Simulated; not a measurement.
# Al2BAs3: from a guess to a relaxed structure, part 2 of 3

The task: take a trial cell of Al2BAs3 to zero force and stress.

DFT PBE, scalar-relativistic, plane waves, PAW. The steps go on from the part before.

### Step 3. Coarse relaxation

input.yaml

```yaml
crystal:
  lattice:
    - [3.48504179, 0.0, 0.0]
    - [0.0, 3.48504179, 0.0]
    - [0.0, 0.0, 7.81643472]
  atoms:
    - { symbol: Al, position: [0.5, 0.0, 0.73447907] }
    - { symbol: Al, position: [0.0, 0.5, 0.26552093] }
    - { symbol: B, position: [0.5, 0.5, 0.0] }
    - { symbol: As, position: [0.5, 0.0, 0.38616329] }
    - { symbol: As, position: [0.0, 0.5, 0.61383671] }
    - { symbol: As, position: [0.0, 0.0, 0.0] }
basis:
  ecutwfc: 420
kpoints:
  mp_grid: { grid: [6, 6, 2] }
hamiltonian:
  xc: pbe
scf:
  occupations: { method: gaussian, width: 0.1 }
  lower_state_search: "off"
output:
  forces: true
  stress: true
  eigenvalues: true
relax:
  adjacent_minimum: "off"
  f_tol: 0.04
  max_steps: 70
  cell: { stress_tol: 0.4 }
```

Launch:

```
> dft run input.yaml --threads 1 --pin off --max-ram 2560MiB --backend cpu --events-out ev --progress --plain --runs-dir out
```

The log of the run:

```text
Warning: RAYON_NUM_THREADS=1 ignored (pool sized by the plan → 1); use --threads N
Engine: dft, x86_64-unknown-linux-gnu
Pseudopotentials: kind: paw
Pseudopotential: Al, paw, valence charge 3, recommended cutoff 420 eV (normal), Al.paw
Pseudopotential: B, paw, valence charge 3, recommended cutoff 420 eV (normal), B.paw
Pseudopotential: As, paw, valence charge 15, recommended cutoff 420 eV (normal), As.paw
Functional definition: PBE
  parameter kappa = 0.804
  parameter beta = 0.06672455060314922
  exchange = pbe_x(kappa = kappa, mu = beta*pi^2/3)
  correlation = pbe_c(beta = beta)
Crystal: 6 atoms, lattice volume = 94.935 Å³
Basis set: ecut = 420 eV, 1839 PW (Γ), exchange–correlation on 48×48×108 points (8 copies of the dense FFT grid, shifted against one another)
Bands: 33, of which v1, the nominal top of the filled ones, is band 27 counted from 1 (26 counted from 0)
Symmetry: 8 space group operations
Space group: P-4m2 (ITA 115), of the structure as read, at distance tolerance 4.6e-5 Å
k-points: 20 of 72
Non-local potential: Al, projectors of the file, l = 0: 2, l = 1: 2, l = 2: 1
Non-local potential: B, projectors of the file, l = 0: 2, l = 1: 2, l = 2: 1
Non-local potential: As, projectors of the file, l = 0: 2, l = 1: 2, l = 2: 3, l = 3: 1
PAW form: soft (Blöchl's): semilocal exchange-correlation on the pseudo side does not see the compensation charge
PAW one-centre angular grid: Al, 110 points (default); XC on 64 Gauss nodes
PAW one-centre angular grid: B, 110 points (default); XC on 64 Gauss nodes
PAW one-centre angular grid: As, 590 points (default); XC on 64 Gauss nodes
Initial density: superposition of atomic densities (neutral atoms: chi_scale 0, normalization atom), corrected by the library's trained network
Initial wavefunctions: pseudopotential atomic-orbital guess
Functional: x = pbe(κ = 0.804, μ = 0.2195149727645171), c = pbe(β = 0.06672455060314922)
SCF iter   1: F=—  HF=-15796.618276 eV  |F-HF|=—  |Δ(HF+E_count)|=         —  Δρ=4.98e-3  dr2=1.58e-1  ethr=1.77e-3  ⟨swp⟩=6.0  Hψ=2726  notcnv=0
preconditioner: auto → Kerker (q_TF=auto, 2.483 Å⁻¹)  [metal: Δε(μ)=0.038 eV  Ē_g=8.254 eV  σ=0.100 eV  W_gap=0.21  n_scr=26 (ndim 8)  ℏωp=18.7 eV  f_vac=0.000  D(μ)=3.73/eV (n_scr^D=30)]
SCF iter   2: F=—  HF=-15796.606582 eV  |F-HF|=—  |Δ(HF+E_count)|=   1.17e-2  Δρ=2.13e-3  dr2=2.60e-2  ethr=2.93e-4  ⟨swp⟩=1.0  Hψ=820  notcnv=0
SCF iter   3: F=—  HF=-15796.604499 eV  |F-HF|=—  |Δ(HF+E_count)|=   2.08e-3  Δρ=7.13e-4  dr2=1.08e-3  ethr=4.82e-5  ⟨swp⟩=1.0  Hψ=638  notcnv=0
SCF iter   4: F=—  HF=-15796.604342 eV  |F-HF|=—  |Δ(HF+E_count)|=   1.57e-4  Δρ=3.10e-4  dr2=1.30e-4  ethr=2.00e-6  ⟨swp⟩=2.0  Hψ=1168  notcnv=0
SCF iter   5: F=—  HF=-15796.604307 eV  |F-HF|=—  |Δ(HF+E_count)|=   3.57e-5  Δρ=1.15e-4  dr2=2.10e-5  ethr=2.41e-7  ⟨swp⟩=2.0  Hψ=1068  notcnv=0
SCF iter   6: F=—  HF=-15796.604421 eV  |F-HF|=—  |Δ(HF+E_count)|=   1.14e-4  Δρ=3.13e-5  dr2=1.08e-6  ethr=3.89e-8  ⟨swp⟩=2.1  Hψ=776  notcnv=0
SCF iter   7: F=—  HF=-15796.604421 eV  |F-HF|=—  |Δ(HF+E_count)|=   2.05e-7  Δρ=7.77e-6  dr2=1.89e-7  ethr=2.00e-9  ⟨swp⟩=2.0  Hψ=1171  notcnv=0
SCF iter   8: F=-15796.604421 eV  HF=-15796.604421 eV  |F-HF|=3.85e-9  |Δ(HF+E_count)|=   1.03e-8  Δρ=1.89e-6  dr2=6.16e-9  ethr=1.85e-10  ⟨swp⟩=6.9  Hψ=2368  notcnv=0
the search or the solves at the SCF's close seem to have found levels that the self-consistency loop had missed (the run counts 1). By its estimate they hold under 1e-12 electrons; where the run keeps them, the occupations were computed again with them
SCF 1 converged in 8 iterations: F = -15796.604421 eV  dr2 = 6.16e-9
relax step   1: F+E_penalty+E_count = -15796.60442078 eV  Δ(F+E_penalty+E_count) = +0.000e0 eV  max|allowed force component| = 5.149e-1 eV/Å  Δτ_max = 0.0000 Å  P = +1.424 GPa  Ω = 94.935 Å³  (8 SCF iters, dr2 threshold 1.00e-7 eV, accepted)
Crystal: 6 atoms, lattice volume = 96.164 Å³
Basis set: ecut = 420 eV, 1877 PW (Γ), exchange–correlation on 48×48×108 points (8 copies of the dense FFT grid, shifted against one another)
Initial density: handed on by an earlier stage of this run
Initial wavefunctions: those handed on with the density
iter 1 solved again at ethr=1.78e-4 eV; its pass at ethr=3.10e-3 eV (dr2=9.63e-2 eV) is discarded
SCF iter   1: F=—  HF=-15796.686811 eV  |F-HF|=—  |Δ(HF+E_count)|=         —  Δρ=4.01e-3  dr2=9.63e-2  ethr=1.78e-4  ⟨swp⟩=1.0  Hψ=3368  notcnv=0
preconditioner: auto → Kerker (q_TF=auto, 2.478 Å⁻¹)  [metal: Δε(μ)=0.027 eV  Ē_g=8.160 eV  σ=0.100 eV  W_gap=0.15  n_scr=26 (ndim 8)  ℏωp=18.6 eV  f_vac=0.000  D(μ)=2.64/eV (n_scr^D=16)]
SCF iter   2: F=—  HF=-15796.679332 eV  |F-HF|=—  |Δ(HF+E_count)|=   7.48e-3  Δρ=2.02e-3  dr2=2.36e-2  ethr=1.78e-4  ⟨swp⟩=1.0  Hψ=660  notcnv=0
SCF iter   3: F=—  HF=-15796.676912 eV  |F-HF|=—  |Δ(HF+E_count)|=   2.42e-3  Δρ=5.79e-4  dr2=1.37e-3  ethr=4.36e-5  ⟨swp⟩=1.1  Hψ=664  notcnv=0
SCF iter   4: F=—  HF=-15796.676607 eV  |F-HF|=—  |Δ(HF+E_count)|=   3.05e-4  Δρ=3.27e-4  dr2=1.43e-4  ethr=2.54e-6  ⟨swp⟩=2.0  Hψ=1187  notcnv=0
SCF iter   5: F=—  HF=-15796.676718 eV  |F-HF|=—  |Δ(HF+E_count)|=   1.10e-4  Δρ=8.83e-5  dr2=1.66e-5  ethr=2.65e-7  ⟨swp⟩=2.0  Hψ=1193  notcnv=0
SCF iter   6: F=—  HF=-15796.676716 eV  |F-HF|=—  |Δ(HF+E_count)|=   2.14e-6  Δρ=2.85e-5  dr2=1.02e-6  ethr=3.07e-8  ⟨swp⟩=2.3  Hψ=927  notcnv=0
SCF iter   7: F=-15796.676715 eV  HF=-15796.676716 eV  |F-HF|=2.46e-7  |Δ(HF+E_count)|=   1.00e-7  Δρ=8.46e-6  dr2=9.56e-8  ethr=1.11e-9  ⟨swp⟩=6.0  Hψ=2936  notcnv=0
SCF 2 converged in 7 iterations: F = -15796.676715 eV  dr2 = 9.56e-8
relax step   2: F+E_penalty+E_count = -15796.67671540 eV  Δ(F+E_penalty+E_count) = -7.229e-2 eV  max|allowed force component| = 1.783e-1 eV/Å  Δτ_max = 0.0595 Å  P = -0.236 GPa  Ω = 96.164 Å³  energy of the carried Pulay correction = -4.057e-4 eV  (7 SCF iters, dr2 threshold 6.00e-7 eV, accepted)
Crystal: 6 atoms, lattice volume = 95.732 Å³
iter 1 solved again at ethr=7.96e-5 eV; its pass at ethr=3.10e-3 eV (dr2=4.30e-2 eV) is discarded
SCF iter   1: F=—  HF=-15796.696028 eV  |F-HF|=—  |Δ(HF+E_count)|=         —  Δρ=2.88e-3  dr2=4.25e-2  ethr=7.96e-5  ⟨swp⟩=1.0  Hψ=2809  notcnv=0
preconditioner: auto → Resta (q_TF=auto, 2.480 Å⁻¹)  ε∞=6.2  [insulator: Δε(μ)=0.147 eV  Ē_g=8.191 eV  σ=0.100 eV  W_gap=0.69  n_scr=26 (ndim 8)  ℏωp=18.6 eV  f_vac=0.000  D(μ)=1.73/eV (n_scr^D=8)  ε∞_Penn≈6.2]
SCF iter   2: F=—  HF=-15796.691838 eV  |F-HF|=—  |Δ(HF+E_count)|=   4.19e-3  Δρ=1.43e-3  dr2=8.56e-3  ethr=7.86e-5  ⟨swp⟩=1.1  Hψ=661  notcnv=0
SCF iter   3: F=—  HF=-15796.690765 eV  |F-HF|=—  |Δ(HF+E_count)|=   1.07e-3  Δρ=2.25e-4  dr2=6.06e-5  ethr=1.59e-5  ⟨swp⟩=1.8  Hψ=694  notcnv=0
SCF iter   4: F=—  HF=-15796.690822 eV  |F-HF|=—  |Δ(HF+E_count)|=   5.72e-5  Δρ=1.11e-4  dr2=1.27e-5  ethr=1.12e-7  ⟨swp⟩=2.0  Hψ=1195  notcnv=0
SCF iter   5: F=—  HF=-15796.690819 eV  |F-HF|=—  |Δ(HF+E_count)|=   3.21e-6  Δρ=3.68e-5  dr2=1.34e-6  ethr=2.36e-8  ⟨swp⟩=2.0  Hψ=1169  notcnv=0
SCF iter   6: F=-15796.690818 eV  HF=-15796.690818 eV  |F-HF|=2.06e-8  |Δ(HF+E_count)|=   3.18e-7  Δρ=5.36e-6  dr2=3.13e-8  ethr=1.11e-9  ⟨swp⟩=5.3  Hψ=2888  notcnv=0
SCF 3 converged in 6 iterations: F = -15796.690818 eV  dr2 = 3.13e-8
relax step   3: F+E_penalty+E_count = -15796.69081843 eV  Δ(F+E_penalty+E_count) = -1.410e-2 eV  max|allowed force component| = 1.638e-1 eV/Å  Δτ_max = 0.0312 Å  P = +0.181 GPa  Ω = 95.732 Å³  energy of the carried Pulay correction = -2.637e-4 eV  (6 SCF iters, dr2 threshold 6.00e-7 eV, accepted)
Crystal: 6 atoms, lattice volume = 95.589 Å³
Basis set: ecut = 420 eV, 1861 PW (Γ), exchange–correlation on 48×48×108 points (8 copies of the dense FFT grid, shifted against one another)
iter 1 solved again at ethr=1.32e-3 eV; its pass at ethr=3.10e-3 eV (dr2=7.12e-1 eV) is discarded
SCF iter   1: F=—  HF=-15796.736525 eV  |F-HF|=—  |Δ(HF+E_count)|=         —  Δρ=1.13e-2  dr2=7.00e-1  ethr=1.32e-3  ⟨swp⟩=1.0  Hψ=3208  notcnv=0
preconditioner: auto → Kerker (q_TF=auto, 2.481 Å⁻¹)  [metal: Δε(μ)=0.030 eV  Ē_g=8.240 eV  σ=0.100 eV  W_gap=0.17  n_scr=26 (ndim 8)  ℏωp=18.6 eV  f_vac=0.000  D(μ)=3.34/eV (n_scr^D=26)]
SCF iter   2: F=—  HF=-15796.682134 eV  |F-HF|=—  |Δ(HF+E_count)|=   5.44e-2  Δρ=4.66e-3  dr2=1.13e-1  ethr=1.30e-3  ⟨swp⟩=1.6  Hψ=692  notcnv=0
SCF iter   3: F=—  HF=-15796.671057 eV  |F-HF|=—  |Δ(HF+E_count)|=   1.11e-2  Δρ=1.62e-3  dr2=1.34e-2  ethr=2.09e-4  ⟨swp⟩=1.0  Hψ=700  notcnv=0
SCF iter   4: F=—  HF=-15796.669442 eV  |F-HF|=—  |Δ(HF+E_count)|=   1.61e-3  Δρ=6.51e-4  dr2=9.57e-4  ethr=2.49e-5  ⟨swp⟩=2.4  Hψ=1234  notcnv=0
SCF iter   5: F=—  HF=-15796.669166 eV  |F-HF|=—  |Δ(HF+E_count)|=   2.77e-4  Δρ=3.35e-4  dr2=1.39e-4  ethr=1.77e-6  ⟨swp⟩=2.0  Hψ=1093  notcnv=0
SCF iter   6: F=—  HF=-15796.669312 eV  |F-HF|=—  |Δ(HF+E_count)|=   1.46e-4  Δρ=6.92e-5  dr2=6.97e-6  ethr=2.58e-7  ⟨swp⟩=2.0  Hψ=861  notcnv=0
SCF iter   7: F=—  HF=-15796.669311 eV  |F-HF|=—  |Δ(HF+E_count)|=   3.11e-7  Δρ=2.11e-5  dr2=7.73e-7  ethr=1.29e-8  ⟨swp⟩=2.1  Hψ=1097  notcnv=0
SCF iter   8: F=-15796.669311 eV  HF=-15796.669311 eV  |F-HF|=1.12e-7  |Δ(HF+E_count)|=   4.42e-7  Δρ=9.35e-6  dr2=1.17e-7  ethr=1.11e-9  ⟨swp⟩=7.7  Hψ=3075  notcnv=0
SCF 4 converged in 8 iterations: F = -15796.669311 eV  dr2 = 1.17e-7
relax step   4: F+E_penalty+E_count = -15796.66931073 eV  Δ(F+E_penalty+E_count) = +2.151e-2 eV  max|allowed force component| = 2.411e-1 eV/Å  Δτ_max = 0.1311 Å  P = +0.751 GPa  Ω = 95.589 Å³  energy of the carried Pulay correction = -2.165e-4 eV  (8 SCF iters, dr2 threshold 6.00e-7 eV, rejected (line search))
Crystal: 6 atoms, lattice volume = 96.087 Å³
iter 1 solved again at ethr=3.31e-4 eV; its pass at ethr=3.10e-3 eV (dr2=1.79e-1 eV) is discarded
SCF iter   1: F=—  HF=-15796.725828 eV  |F-HF|=—  |Δ(HF+E_count)|=         —  Δρ=6.09e-3  dr2=1.88e-1  ethr=3.31e-4  ⟨swp⟩=1.0  Hψ=3045  notcnv=0
preconditioner: auto → Kerker (q_TF=auto, 2.478 Å⁻¹)  [metal: Δε(μ)=0.058 eV  Ē_g=8.206 eV  σ=0.100 eV  W_gap=0.32  n_scr=26 (ndim 8)  ℏωp=18.6 eV  f_vac=0.000  D(μ)=1.60/eV (n_scr^D=4)]
SCF iter   2: F=—  HF=-15796.710222 eV  |F-HF|=—  |Δ(HF+E_count)|=   1.56e-2  Δρ=3.07e-3  dr2=4.99e-2  ethr=3.31e-4  ⟨swp⟩=1.1  Hψ=661  notcnv=0
SCF iter   3: F=—  HF=-15796.704845 eV  |F-HF|=—  |Δ(HF+E_count)|=   5.38e-3  Δρ=8.02e-4  dr2=2.96e-3  ethr=9.23e-5  ⟨swp⟩=1.2  Hψ=666  notcnv=0
SCF iter   4: F=—  HF=-15796.704293 eV  |F-HF|=—  |Δ(HF+E_count)|=   5.53e-4  Δρ=4.26e-4  dr2=3.49e-4  ethr=5.49e-6  ⟨swp⟩=2.0  Hψ=1183  notcnv=0
SCF iter   5: F=—  HF=-15796.704198 eV  |F-HF|=—  |Δ(HF+E_count)|=   9.41e-5  Δρ=1.54e-4  dr2=3.20e-5  ethr=6.47e-7  ⟨swp⟩=2.0  Hψ=1197  notcnv=0
SCF iter   6: F=—  HF=-15796.704253 eV  |F-HF|=—  |Δ(HF+E_count)|=   5.43e-5  Δρ=3.30e-5  dr2=2.03e-6  ethr=5.92e-8  ⟨swp⟩=2.4  Hψ=861  notcnv=0
SCF iter   7: F=—  HF=-15796.704252 eV  |F-HF|=—  |Δ(HF+E_count)|=   7.60e-7  Δρ=8.90e-6  dr2=1.17e-7  ethr=3.76e-9  ⟨swp⟩=2.0  Hψ=1192  notcnv=0
SCF iter   8: F=—  HF=-15796.704252 eV  |F-HF|=—  |Δ(HF+E_count)|=   4.71e-8  Δρ=3.97e-6  dr2=2.32e-8  ethr=2.17e-10  ⟨swp⟩=2.0  Hψ=1202  notcnv=0
SCF iter   9: F=-15796.704252 eV  HF=-15796.704252 eV  |F-HF|=1.29e-9  |Δ(HF+E_count)|=   1.08e-8  Δρ=1.47e-6  dr2=3.10e-9  ethr=7.11e-12  ⟨swp⟩=2.6  Hψ=2550  notcnv=0
SCF 5 converged in 9 iterations: F = -15796.704252 eV  dr2 = 3.10e-9
relax step   5: F+E_penalty+E_count = -15796.70425195 eV  Δ(F+E_penalty+E_count) = -1.343e-2 eV  max|allowed force component| = 1.864e-2 eV/Å  Δτ_max = 0.0526 Å  P = -0.165 GPa  Ω = 96.087 Å³  energy of the carried Pulay correction = -3.807e-4 eV  (9 SCF iters, accepted)
Initial wavefunctions: pseudopotential atomic-orbital guess (no wavefunctions were taken with the density)
iter 1 solved again at ethr=4.17e-8 eV; its pass at ethr=3.10e-3 eV (dr2=2.25e-5 eV) is discarded
SCF iter   1: F=—  HF=-15796.704750 eV  |F-HF|=—  |Δ(HF+E_count)|=         —  Δρ=3.17e-5  dr2=8.07e-8  ethr=4.17e-8  ⟨swp⟩=2.8  Hψ=4151  notcnv=0
preconditioner: auto → Kerker (q_TF=auto, 2.478 Å⁻¹)  [metal: Δε(μ)=0.064 eV  Ē_g=8.193 eV  σ=0.100 eV  W_gap=0.35  n_scr=26 (ndim 8)  ℏωp=18.6 eV  f_vac=0.000  D(μ)=1.37/eV (n_scr^D=2)]
SCF iter   2: F=—  HF=-15796.704808 eV  |F-HF|=—  |Δ(HF+E_count)|=   5.83e-5  Δρ=1.72e-5  dr2=3.05e-8  ethr=1.49e-10  ⟨swp⟩=2.0  Hψ=1206  notcnv=0
SCF iter   3: F=—  HF=-15796.704809 eV  |F-HF|=—  |Δ(HF+E_count)|=   5.02e-7  Δρ=5.68e-6  dr2=4.59e-9  ethr=5.65e-11  ⟨swp⟩=2.0  Hψ=897  notcnv=0
SCF iter   4: F=-15796.704809 eV  HF=-15796.704809 eV  |F-HF|=3.69e-10  |Δ(HF+E_count)|=   5.14e-8  Δρ=6.18e-7  dr2=2.28e-10  ethr=7.11e-12  ⟨swp⟩=5.0  Hψ=2344  notcnv=0
SCF 6 converged in 4 iterations: F = -15796.704809 eV  dr2 = 2.28e-10
relax step   6: F+E_penalty+E_count = -15796.70480896 eV  Δ(F+E_penalty+E_count) = -5.570e-4 eV  max|allowed force component| = 1.861e-2 eV/Å  Δτ_max = 0.0000 Å  P = -0.156 GPa  Ω = 96.087 Å³  stress off target by 2.38e-1 GPa  SCF on the basis re-selected at this cell (its energy is not comparable with the rows above)  (4 SCF iters)
basis re-selected at this cell: Δ(F+E_penalty+E_count) = -5.570e-4 eV, ΔP = +0.009 GPa vs the last step (what re-selecting the basis moved, of the pressure what is left beyond the Pulay correction that the steps carried, after the strain that the cell walked since its last selection, with what the two solves' SCF thresholds leave and, on support functions, any second-order correction that the steps lacked; it is no measure of the basis error at this ecutwfc). This SCF's stress stands 2.38e-1 GPa from its target on what of the cell is left free (relax.cell.stress_tol is 4.00e-1 GPa) and its largest allowed force component is 1.86e-2 eV/Å (relax.f_tol is 4.00e-2 eV/Å): within both
SCF converged after 4 iterations
Free energy (F): -15796.704809 eV
Harris-Foulkes:  -15796.704809 eV  (|F-HF|=3.69e-10)
Internal energy: -15796.697939 eV  (E = F + TS)
E sigma→0 (E₀):  -15796.701374 eV
Entropy (-TS):   -0.006870 eV (-1.145 meV/atom)
Fermi energy:    10.873970 eV
--- Per-component energies (eV) ---
  E_band       = -626.721329
  E_kinetic    = 396.678490
  E_local      = -5403.426245  (includes V_loc(G=0)·N_el)
  E_nonlocal   = -1978.973973
  E_hartree    = 3001.945774
  E_xc         = -348.835017
  E_vxc        = -333.466665  (∫ρ·V_xc dr)
  E_paw        = -6516.976721  (= ΣΔE_a)
  E_vpaw       = 688.576562  (= ΣTr[D̂ρ^β])
  E_aug_tail   = 0.000020  (compensation charges beyond the density's cutoff)
  E_ewald      = -4947.110268
  E_smearing   = -0.006870  (= −TS)
  E_closure    = -0.000000  (closes the sum)
  Σ components = -15796.704809   (vs F -15796.704809, Δ=0.00e0)
--- Forces (eV/Å), atoms counted from 1 ---
  atom   1  Al    -0.00000000     0.00000000     0.01556463
  atom   2  Al    -0.00000000     0.00000000    -0.01556463
  atom   3  B     -0.00000000     0.00000000    -0.00000000
  atom   4  As    -0.00000000     0.00000000    -0.01860649
  atom   5  As     0.00000000     0.00000000     0.01860649
  atom   6  As     0.00000000    -0.00000000     0.00000000
  max |Σ_I F_I| component: 4.06e-16 eV/Å
--- Stress (GPa, compression-positive) ---
       -0.237548      -0.000000       0.000000
       -0.000000      -0.237548      -0.000000
        0.000000      -0.000000       0.006309
  P = ⅓ Tr σ = -0.1563 GPa (-1.563 kbar)
--- Band table (eV; the first three rows and the last of 20) ---
  k-point 0: bands = ["-25.1332", "-25.1215", "-25.1127", "-25.1127", "-25.1056", "-24.9786", "-24.9733", "-24.9733", "-24.9661", "-24.9632", "-24.9595", "-24.9562", "-24.9562", "-24.9474", "-24.9436", "-3.5065", "-2.0655", "-0.2642", "5.1414", "7.1635", "7.6901", "7.6901", "8.2122", "9.0460", "9.1215", "9.1215", "11.2279", "11.2279", "12.1719", "12.2964", "13.5782", "14.4087", "16.3458"]
  k-point 1: bands = ["-25.1332", "-25.1215", "-25.1127", "-25.1127", "-25.1056", "-24.9786", "-24.9733", "-24.9733", "-24.9661", "-24.9632", "-24.9595", "-24.9562", "-24.9562", "-24.9474", "-24.9436", "-3.0575", "-2.9287", "0.6898", "3.7513", "7.6493", "7.9026", "7.9026", "8.2114", "8.6145", "8.6145", "9.6726", "11.8976", "11.8976", "11.9306", "13.5630", "14.4801", "15.2130", "15.5202"]
  k-point 2: bands = ["-25.1320", "-25.1220", "-25.1132", "-25.1127", "-25.1051", "-24.9778", "-24.9734", "-24.9723", "-24.9668", "-24.9663", "-24.9579", "-24.9573", "-24.9533", "-24.9468", "-24.9441", "-3.2141", "-1.8049", "-0.0566", "4.3985", "5.6445", "7.2790", "7.5887", "8.0057", "8.7510", "9.4182", "9.9351", "10.5795", "11.4192", "12.0348", "14.1717", "14.4608", "15.0505", "15.5608"]
  k-point 19: bands = ["-25.1257", "-25.1239", "-25.1143", "-25.1143", "-25.1021", "-24.9776", "-24.9766", "-24.9702", "-24.9702", "-24.9560", "-24.9560", "-24.9559", "-24.9548", "-24.9447", "-24.9447", "0.1831", "0.6276", "0.6276", "4.1427", "4.1427", "4.5420", "4.5685", "4.8256", "8.0528", "8.0528", "8.1615", "8.4681", "8.6473", "9.8194", "10.4686", "10.4686", "17.2948", "17.2948"]
--- Relaxed structure (5 steps of the walk, 4 accepted, 1 SCFs on fresh bases) ---
  F+E_penalty+E_count = -15796.70480896 eV   max|allowed force component| = 1.861e-2 eV/Å   (the final SCF, on the basis selected at the relaxed cell)
  cell:  # Å, volume = 96.0874 Å³
    - [3.533037761090657, -9.195745246400679e-35, 5.4638690219285586e-18]
    - [2.023063954208149e-34, 3.533037761090657, -3.5311661746178604e-33]
    - [1.2254652340491674e-17, -7.919884911730895e-33, 7.697857990723797]
  atoms:
    - { symbol: Al, position: [0.49999999999999994, -1.2249909663374143e-33, 0.7510408545097784] }
    - { symbol: Al, position: [1.030998617828598e-18, 0.49999999999999994, 0.24895914549022155] }
    - { symbol: B, position: [0.49999999999999994, 0.49999999999999994, 2.959104396685535e-19] }
    - { symbol: As, position: [0.49999999999999994, -2.8552421019894636e-34, 0.39020680088910437] }
    - { symbol: As, position: [2.5171527472659494e-19, 0.49999999999999994, 0.6097931991108955] }
    - { symbol: As, position: [1.06841317364767e-33, -5.065752116432918e-34, 2.9591043966855293e-19] }
```

It took 74 s on 1 thread of AMD EPYC (Zen 3), shared host; peak memory 0.38 GiB.

Relaxation path:

| step | energy from step 1 (eV/cell) | largest force component (eV/Å) | pressure (GPa) | volume (Å³) |
| --- | --- | --- | --- | --- |
| 1 | 0.0000 | 0.5149 | 1.42 | 94.93 |
| 2 | -0.0723 | 0.1783 | -0.24 | 96.16 |
| 3 | -0.0864 | 0.1638 | 0.18 | 95.73 |
| 4 | -0.0649 | 0.2411 | 0.75 | 95.59 |
| 5 | -0.0998 | 0.0186 | -0.17 | 96.09 |
| 6 | -0.1004 | 0.0186 | -0.16 | 96.09 |

Step 1 is the start. Step 6 repeats the geometry before it on a plane-wave basis chosen anew for that cell, so its energy need not be comparable with the rows above. Step 4 was tried and not accepted.

|  | before | after | change |
| --- | --- | --- | --- |
| a (Å) | 3.485 | 3.533 | +1.4 % |
| b (Å) | 3.485 | 3.533 | +1.4 % |
| c (Å) | 7.816 | 7.698 | -1.5 % |
| volume (Å³/atom) | 15.82 | 16.01 | +1.2 % |
| shortest distance (Å) | 2.464 | 2.498 | +1.4 % |
| space group (0.01 Å) | P-4m2 | P-4m2 | same |

The run keeps the 8 symmetry operations of the start, so it could not have lowered the symmetry.

(Part 2 of 3 ends here.)
